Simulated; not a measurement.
**AlH₂Cl₃O: an energy map over two coordinates**

A grid of calculations on AlCl₃H₂O, SMILES [OH2+][Al-]([Cl])([Cl])[Cl], to see where the energy is lowest and how it rises around there.

Method: RKS B3LYP-D4/def2-SVP; program: unnamed code.

## 1. Starting geometry

SMILES `[OH2+][Al-]([Cl])([Cl])[Cl]`, 7 atoms, charge 0, spin multiplicity 1.

Atoms are counted from 1 here; the program's logs count them from 0.

Bond lengths: O1–Al2 1.982 Å, O1–H6 0.983 Å, O1–H7 0.983 Å, Al2–Cl3 2.135 Å, Al2–Cl4 2.109 Å, Al2–Cl5 2.136 Å. Angles: Al2–O1–H6 106.6°, Al2–O1–H7 106.8°, H6–O1–H7 106.8°, O1–Al2–Cl3 95.2°, O1–Al2–Cl4 107.0°, O1–Al2–Cl5 95.2°, Cl3–Al2–Cl4 117.9°, Cl3–Al2–Cl5 116.8°, Cl4–Al2–Cl5 117.9°.

Geometry (Å):

```xyz
7
charge 0, multiplicity 1
O    -0.7432    0.5120    0.7818
Al    0.3059   -0.5624   -0.5121
Cl    2.0716   -0.6380    0.6863
Cl   -0.7521   -2.3603   -0.8221
Cl    0.2587    0.9050   -2.0629
H    -0.9325    1.3714    0.3436
H    -0.1472    0.7042    1.5398
```

This geometry comes from a loose relaxation at PBE in a small basis, which is not shown.

## 2. Geometry optimisation

input.yaml

```yaml
crystal:
  periodic: [false, false, false]
  atoms:
    - { symbol: O, position_ang: [-0.743161, 0.512039, 0.78178] }
    - { symbol: Al, position_ang: [0.305928, -0.56243, -0.512058] }
    - { symbol: Cl, position_ang: [2.071605, -0.638045, 0.686253] }
    - { symbol: Cl, position_ang: [-0.752125, -2.36025, -0.822096] }
    - { symbol: Cl, position_ang: [0.258666, 0.905018, -2.062939] }
    - { symbol: H, position_ang: [-0.932518, 1.371392, 0.343602] }
    - { symbol: H, position_ang: [-0.147194, 0.704176, 1.539759] }
basis:
  gaussian: { orbitals: def2-SVP }
hamiltonian:
  xc: { name: B3LYP }
  dispersion: d4
output:
  forces: true
relax:
  f_tol: 0.003
  max_steps: 120
```

Started as:

```console
$ dft run input.yaml --threads 1 --pin off --max-ram 2560MiB --backend cpu --events-out ev --progress --plain --runs-dir out
```

The log of the run, cut to the lines that bear on the results:

```text
Warning: RAYON_NUM_THREADS=1 ignored (pool sized by the plan → 1); use --threads N
[...]
Functional definition: B3LYP
[...]
934 factors; integrals over basis functions are off by at most 3.2e-4 eV
[...]
mean field -46237.60074491 eV, -1699.2004864040 hartree, gradient 8.1e-5 eV, S^2 0.000000; 0 other end points of the search recorded, 0 dependent functions left out
[...]
reference -46237.60098349 eV, -1699.2004951718 hartree; 37, 37 occupied and 59, 59 virtual orbitals, 934 factors
relax step   1: F+E_penalty+E_count = -46237.95985318 eV  Δ(F+E_penalty+E_count) = +0.000e0 eV  max|allowed force component| = 3.686e-1 eV/Å  Δτ_max = 0.0000 Å  (22 SCF iters, accepted)
[...]
relax step   5: F+E_penalty+E_count = -46237.97042755 eV  Δ(F+E_penalty+E_count) = -1.573e-4 eV  max|allowed force component| = 3.024e-3 eV/Å  Δτ_max = 0.0029 Å  (21 SCF iters, accepted)
[...]
relax step   6: F+E_penalty+E_count = -46237.97042855 eV  Δ(F+E_penalty+E_count) = -1.003e-6 eV  max|allowed force component| = 6.763e-4 eV/Å  Δτ_max = 0.0006 Å  (17 SCF iters, accepted)
934 factors; integrals over basis functions are off by at most 3.1e-4 eV
mean field -46237.61037911 eV, -1699.2008404542 hartree, gradient 1.5e-5 eV, S^2 0.000000; 1 other end points of the search recorded, 0 dependent functions left out
[...]
reference -46237.61061671 eV, -1699.2008491859 hartree; 37, 37 occupied and 59, 59 virtual orbitals, 934 factors
Total energy: -46237.97066615 eV, -1699.2140807590 hartree
Atom 0 at    -0.713467     0.518509     0.765426 Å, force     0.000676    -0.000306    -0.000527 eV/Å
Atom 1 at     0.324119    -0.550826    -0.517621 Å, force    -0.000141     0.000284     0.000254 eV/Å
Atom 2 at     2.094438    -0.656852     0.656898 Å, force    -0.000215     0.000174     0.000169 eV/Å
Atom 3 at    -0.758074    -2.333951    -0.803856 Å, force    -0.000170     0.000233     0.000218 eV/Å
Atom 4 at     0.284900     0.882222    -2.089115 Å, force    -0.000152     0.000124     0.000183 eV/Å
Atom 5 at    -0.978016     1.370388     0.375406 Å, force     0.000090    -0.000333    -0.000052 eV/Å
Atom 6 at    -0.192699     0.702412     1.567162 Å, force    -0.000088    -0.000176    -0.000245 eV/Å
Dipole moment:    -0.389326     0.747494     0.675497 e Å
```

Wall time 28 s (1 thread of Arm Neoverse V2, shared host); peak memory 0.22 GiB.

The steps of the relaxation:

| step | energy from step 1 (eV) | largest force component (eV/Å) |
| --- | --- | --- |
| 1 | 0.0000 | 0.3686 |
| 2 | -0.0063 | 0.1659 |
| 3 | -0.0097 | 0.0530 |
| 4 | -0.0104 | 0.0574 |
| 5 | -0.0106 | 0.0030 |
| 6 | -0.0106 | 0.0007 |

Bonds that changed most:

| bond | before (Å) | after (Å) | change (Å) |
| --- | --- | --- | --- |
| O1–Al2 | 1.982 | 1.966 | -0.016 |
| O1–H7 | 0.983 | 0.974 | -0.010 |
| O1–H6 | 0.983 | 0.974 | -0.009 |
| Al2–Cl5 | 2.136 | 2.127 | -0.008 |
| Al2–Cl3 | 2.135 | 2.127 | -0.008 |
| Al2–Cl4 | 2.109 | 2.105 | -0.004 |

## 3. The grid

The axes are (1) umbrella angle at O1 (between each of its bonds and their common axis; 90 is planar): 11 values from 59.1 to 120.9 °; (2) change of the bonds O1–Al2, O1–H6, O1–H7, all alike: 11 values from −0.143 to 0.222 Å.

Nothing else is relaxed (all other coordinates rigid). Energies count from the relaxed molecule at the same level. Points are written as (first, second).

Below, 3 of the grid's runs; all are launched alike.

## 4. Point (108.6°, 0.003 Å)

input.yaml

```yaml
crystal:
  periodic: [false, false, false]
  atoms:
    - { symbol: O, position_ang: [-0.713467, 0.518509, 0.765426] }
    - { symbol: Al, position_ang: [0.317788, -0.560754, -0.519013] }
    - { symbol: Cl, position_ang: [2.090527, -0.671183, 0.651443] }
    - { symbol: Cl, position_ang: [-0.772955, -2.339909, -0.79739] }
    - { symbol: Cl, position_ang: [0.280989, 0.867891, -2.09457] }
    - { symbol: H, position_ang: [-0.984304, 1.371646, 0.374972] }
    - { symbol: H, position_ang: [-0.195005, 0.700283, 1.572771] }
basis:
  gaussian: { orbitals: def2-SVP }
hamiltonian:
  xc: { name: B3LYP }
  dispersion: d4
output:
  forces: true
```

Started as:

```console
$ dft run input.yaml --threads 1 --pin off --max-ram 2560MiB --backend cpu --events-out ev --progress --plain --runs-dir out
```

The log of the run, cut to the lines that bear on the results:

```text
Warning: RAYON_NUM_THREADS=1 ignored (pool sized by the plan → 1); use --threads N
[...]
[... 1 set-up line as earlier in the session ...]
[...]
868 factors; integrals over basis functions are off by at most 1.1e-3 eV
[...]
mean field -46237.60995227 eV, -1699.2008247684 hartree, gradient 2.5e-5 eV, S^2 0.000000; 0 other end points of the search recorded, 0 dependent functions left out
[...]
reference -46237.61018988 eV, -1699.2008335003 hartree; 37, 37 occupied and 59, 59 virtual orbitals, 868 factors
Total energy: -46237.96996793 eV, -1699.2140550998 hartree
Atom 0 at    -0.713467     0.518509     0.765426 Å, force     0.034053     0.111005     0.039887 eV/Å
Atom 1 at     0.317788    -0.560754    -0.519013 Å, force    -0.009046     0.028444     0.021892 eV/Å
Atom 2 at     2.090527    -0.671183     0.651443 Å, force    -0.002964    -0.001297    -0.000218 eV/Å
Atom 3 at    -0.772955    -2.339909    -0.797390 Å, force    -0.001293     0.000452     0.001080 eV/Å
Atom 4 at     0.280989     0.867891    -2.094570 Å, force    -0.001864    -0.002235     0.001376 eV/Å
Atom 5 at    -0.984304     1.371646     0.374972 Å, force     0.061181    -0.128254     0.075127 eV/Å
Atom 6 at    -0.195005     0.700283     1.572771 Å, force    -0.080066    -0.008115    -0.139144 eV/Å
Dipole moment:    -0.389790     0.751858     0.678250 e Å
```

Wall time 3.8 s (1 thread of Arm Neoverse V2, shared host); peak memory 0.19 GiB.

That is 0.0007 eV from the zero.

## 5. The run at (83.8°, 0.112 Å)

input.yaml

```yaml
crystal:
  periodic: [false, false, false]
  atoms:
    - { symbol: O, position_ang: [-0.713467, 0.518509, 0.765426] }
    - { symbol: Al, position_ang: [-0.327832, -1.144051, -0.420509] }
    - { symbol: Cl, position_ang: [1.537931, -1.63296, 0.476522] }
    - { symbol: Cl, position_ang: [-1.931872, -2.471308, -0.107374] }
    - { symbol: Cl, position_ang: [-0.271602, -0.093862, -2.269482] }
    - { symbol: H, position_ang: [-1.424129, 1.268926, 0.433386] }
    - { symbol: H, position_ang: [-0.503793, 0.486105, 1.830041] }
basis:
  gaussian: { orbitals: def2-SVP }
hamiltonian:
  xc: { name: B3LYP }
  dispersion: d4
output:
  forces: true
```

Started as:

```console
$ dft run input.yaml --threads 1 --pin off --max-ram 2560MiB --backend cpu --events-out ev --progress --plain --runs-dir out
```

The log of the run, cut to the lines that bear on the results:

```text
Warning: RAYON_NUM_THREADS=1 ignored (pool sized by the plan → 1); use --threads N
[...]
[... 1 set-up line as earlier in the session ...]
[...]
868 factors; integrals over basis functions are off by at most 1.6e-3 eV
[...]
mean field -46236.92281834 eV, -1699.1755730619 hartree, gradient 7.4e-5 eV, S^2 0.000000; 0 other end points of the search recorded, 0 dependent functions left out
[...]
reference -46236.92306102 eV, -1699.1755819805 hartree; 37, 37 occupied and 59, 59 virtual orbitals, 868 factors
Total energy: -46237.27329223 eV, -1699.1884527399 hartree
Atom 0 at    -0.713467     0.518509     0.765426 Å, force    -1.389873     1.456803     1.732509 eV/Å
Atom 1 at    -0.327832    -1.144051    -0.420509 Å, force     0.230812     0.842534     0.320136 eV/Å
Atom 2 at     1.537931    -1.632960     0.476522 Å, force    -0.180983    -0.005290    -0.009694 eV/Å
Atom 3 at    -1.931872    -2.471308    -0.107374 Å, force    -0.077254    -0.000970     0.050337 eV/Å
Atom 4 at    -0.271602    -0.093862    -2.269482 Å, force    -0.086023    -0.086084     0.134375 eV/Å
Atom 5 at    -1.424129     1.268926     0.433386 Å, force     2.596664    -2.672835     1.686039 eV/Å
Atom 6 at    -0.503793     0.486105     1.830041 Å, force    -1.093344     0.465843    -3.913703 eV/Å
Dipole moment:    -0.400563     0.896613     0.766479 e Å
```

Run time: 3.9 s. Hardware: 1 thread of Arm Neoverse V2, shared host; peak memory 0.19 GiB.

Energy on the map's scale: 0.70 eV.

## 6. Grid point (108.6°, 0.185 Å)

input.yaml

```yaml
crystal:
  periodic: [false, false, false]
  atoms:
    - { symbol: O, position_ang: [-0.713467, 0.518509, 0.765426] }
    - { symbol: Al, position_ang: [0.413096, -0.660499, -0.63772] }
    - { symbol: Cl, position_ang: [2.185835, -0.770928, 0.532736] }
    - { symbol: Cl, position_ang: [-0.677647, -2.439653, -0.916097] }
    - { symbol: Cl, position_ang: [0.376297, 0.768146, -2.213277] }
    - { symbol: H, position_ang: [-1.03478, 1.530645, 0.302203] }
    - { symbol: H, position_ang: [-0.098379, 0.734161, 1.723236] }
basis:
  gaussian: { orbitals: def2-SVP }
hamiltonian:
  xc: { name: B3LYP }
  dispersion: d4
output:
  forces: true
```

Started as:

```console
$ dft run input.yaml --threads 1 --pin off --max-ram 2560MiB --backend cpu --events-out ev --progress --plain --runs-dir out
```

The log of the run, cut to the lines that bear on the results:

```text
Warning: RAYON_NUM_THREADS=1 ignored (pool sized by the plan → 1); use --threads N
[...]
[... 1 set-up line as earlier in the session ...]
[...]
870 factors; integrals over basis functions are off by at most 1.1e-3 eV
[...]
mean field -46236.34269289 eV, -1699.1542538451 hartree, gradient 6.7e-5 eV, S^2 0.000000; 0 other end points of the search recorded, 0 dependent functions left out
[...]
reference -46236.34294301 eV, -1699.1542630367 hartree; 37, 37 occupied and 59, 59 virtual orbitals, 870 factors
Total energy: -46236.69315815 eV, -1699.1671332058 hartree
Atom 0 at    -0.713467     0.518509     0.765426 Å, force     1.506854     4.288873     1.411038 eV/Å
Atom 1 at     0.413096    -0.660499    -0.637720 Å, force    -0.394640     0.635350     0.616142 eV/Å
Atom 2 at     2.185835    -0.770928     0.532736 Å, force    -0.104863     0.032789    -0.006299 eV/Å
Atom 3 at    -0.677647    -2.439653    -0.916097 Å, force    -0.015385     0.066845     0.047577 eV/Å
Atom 4 at     0.376297     0.768146    -2.213277 Å, force    -0.034167    -0.027351     0.100929 eV/Å
Atom 5 at    -1.034780     1.530645     0.302203 Å, force     1.627279    -4.289728     2.111506 eV/Å
Atom 6 at    -0.098379     0.734161     1.723236 Å, force    -2.585079    -0.706778    -4.280893 eV/Å
Dipole moment:    -0.362166     0.786669     0.679558 e Å
```

Run time: 4.2 s. Hardware: 1 thread of Arm Neoverse V2, shared host; peak memory 0.19 GiB.

That is 1.28 eV from the zero.

## 7. Energy over the grid

121 points were computed. Energies in eV, from the relaxed molecule at the same level:

| change of the bonds O1–Al2, O1–H6, O1–H7, all alike (Å) ↓, umbrella angle at O1 (between each of its bonds and their common axis; 90 is planar) (°) → | 59.1 | 65.3 | 71.4 | 77.6 | 83.8 | 90.0 | 96.2 | 102.4 | 108.6 | 114.7 | 120.9 |
| --- | --- | --- | --- | --- | --- | --- | --- | --- | --- | --- | --- |
| 0.222 | 1.84 | 1.77 | 1.79 | 1.85 | 1.91 | 1.93 | 1.89 | 1.81 | 1.71 | 1.64 | 1.64 |
| 0.185 | 1.44 | 1.36 | 1.36 | 1.41 | 1.46 | 1.48 | 1.44 | 1.37 | 1.28 | 1.22 | 1.24 |
| 0.149 | 1.10 | 0.99 | 0.98 | 1.02 | 1.06 | 1.07 | 1.04 | 0.97 | 0.89 | 0.85 | 0.89 |
| 0.112 | 0.79 | 0.67 | 0.64 | 0.66 | 0.70 | 0.71 | 0.67 | 0.61 | 0.54 | 0.52 | 0.58 |
| 0.076 | 0.56 | 0.41 | 0.37 | 0.38 | 0.41 | 0.41 | 0.38 | 0.32 | 0.27 | 0.26 | 0.35 |
| 0.039 | 0.42 | 0.25 | 0.18 | 0.18 | 0.19 | 0.19 | 0.17 | 0.12 | 0.08 | 0.09 | 0.20 |
| 0.003 | 0.40 | 0.19 | 0.11 | 0.09 | 0.10 | 0.09 | 0.07 | 0.03 | 0.00 | 0.03 | 0.18 |
| −0.034 | 0.52 | 0.29 | 0.18 | 0.14 | 0.14 | 0.13 | 0.11 | 0.08 | 0.07 | 0.12 | 0.30 |
| −0.070 | 0.82 | 0.56 | 0.43 | 0.38 | 0.36 | 0.35 | 0.33 | 0.31 | 0.31 | 0.39 | 0.60 |
| −0.107 | 1.38 | 1.08 | 0.92 | 0.85 | 0.82 | 0.81 | 0.79 | 0.78 | 0.81 | 0.91 | 1.15 |
| −0.143 | 2.21 | 1.87 | 1.69 | 1.61 | 1.56 | 1.54 | 1.53 | 1.53 | 1.57 | 1.70 | 1.98 |

On the same grid, largest force on an atom (eV/Å):

```
change of the bonds O1–Al2, O1–H6, O1–H7, all alike (Å) ↓, umbrella angle at O1 (between each of its bonds and their common axis; 90 is planar) (°) →  59.1  65.3  71.4  77.6  83.8  90.0  96.2  102.4  108.6  114.7  120.9
                                                                                                                                                0.222   7.7   6.4   5.4   5.5   5.6   5.6   5.6    5.5    5.4    6.1    7.3
                                                                                                                                                0.185   7.4   6.1   5.0   5.2   5.3   5.3   5.3    5.2    5.1    5.8    6.9
                                                                                                                                                0.149   6.8   5.6   4.6   4.7   4.8   4.8   4.8    4.7    4.6    5.3    6.4
                                                                                                                                                0.112   6.1   4.9   3.9   4.0   4.1   4.1   4.1    4.0    3.9    4.6    5.6
                                                                                                                                                0.076   5.0   4.0   3.1   3.1   3.2   3.2   3.2    3.1    2.9    3.6    4.5
                                                                                                                                                0.039   3.6   2.7   1.9   1.9   2.0   2.0   2.0    1.9    1.7    2.3    3.1
                                                                                                                                                0.003   1.9   1.2   0.8   0.6   0.6   0.6   0.6    0.4    0.2    0.6    1.2
                                                                                                                                               −0.034   2.7   2.2   1.9   1.9   2.1   2.1   2.1    2.1    1.9    2.2    2.7
                                                                                                                                               −0.070   5.2   4.7   4.5   4.3   4.2   4.2   4.3    4.4    4.5    4.7    5.2
                                                                                                                                               −0.107   8.5   8.1   7.8   7.6   7.5   7.5   7.5    7.6    7.9    8.2    8.5
                                                                                                                                               −0.143  13.0  12.4  12.0  11.8  11.7  11.6  11.7   11.8   12.2   12.9   13.6
```

## 8. Results

| quantity | value |
| --- | --- |
| lowest point | (108.6°, 0.003 Å), 0.0007 eV |
| highest computed point | (59.1°, −0.143 Å), 2.21 eV above the lowest |
| largest force on an atom (eV/Å) | 0.2 at (108.6°, 0.003 Å) to 13.6 at (120.9°, −0.143 Å); 0.2 at the lowest point |
| time for the whole task | 9.2 min on 1 thread, shared host |

In words: The lowest computed point is at (108.6°, 0.003 Å), 0.0007 eV from the relaxed molecule at the same level. The grid is coarse, so the true minimum lies between grid points and may sit elsewhere than the lowest one. The highest computed point, (59.1°, −0.143 Å), lies 2.21 eV above the lowest. Round the minimum the valley is somewhat tilted: raising the first coordinate shifts the best value of the second coordinate upwards (coupling k₁₂/√(k₁₁k₂₂) about −0.2).
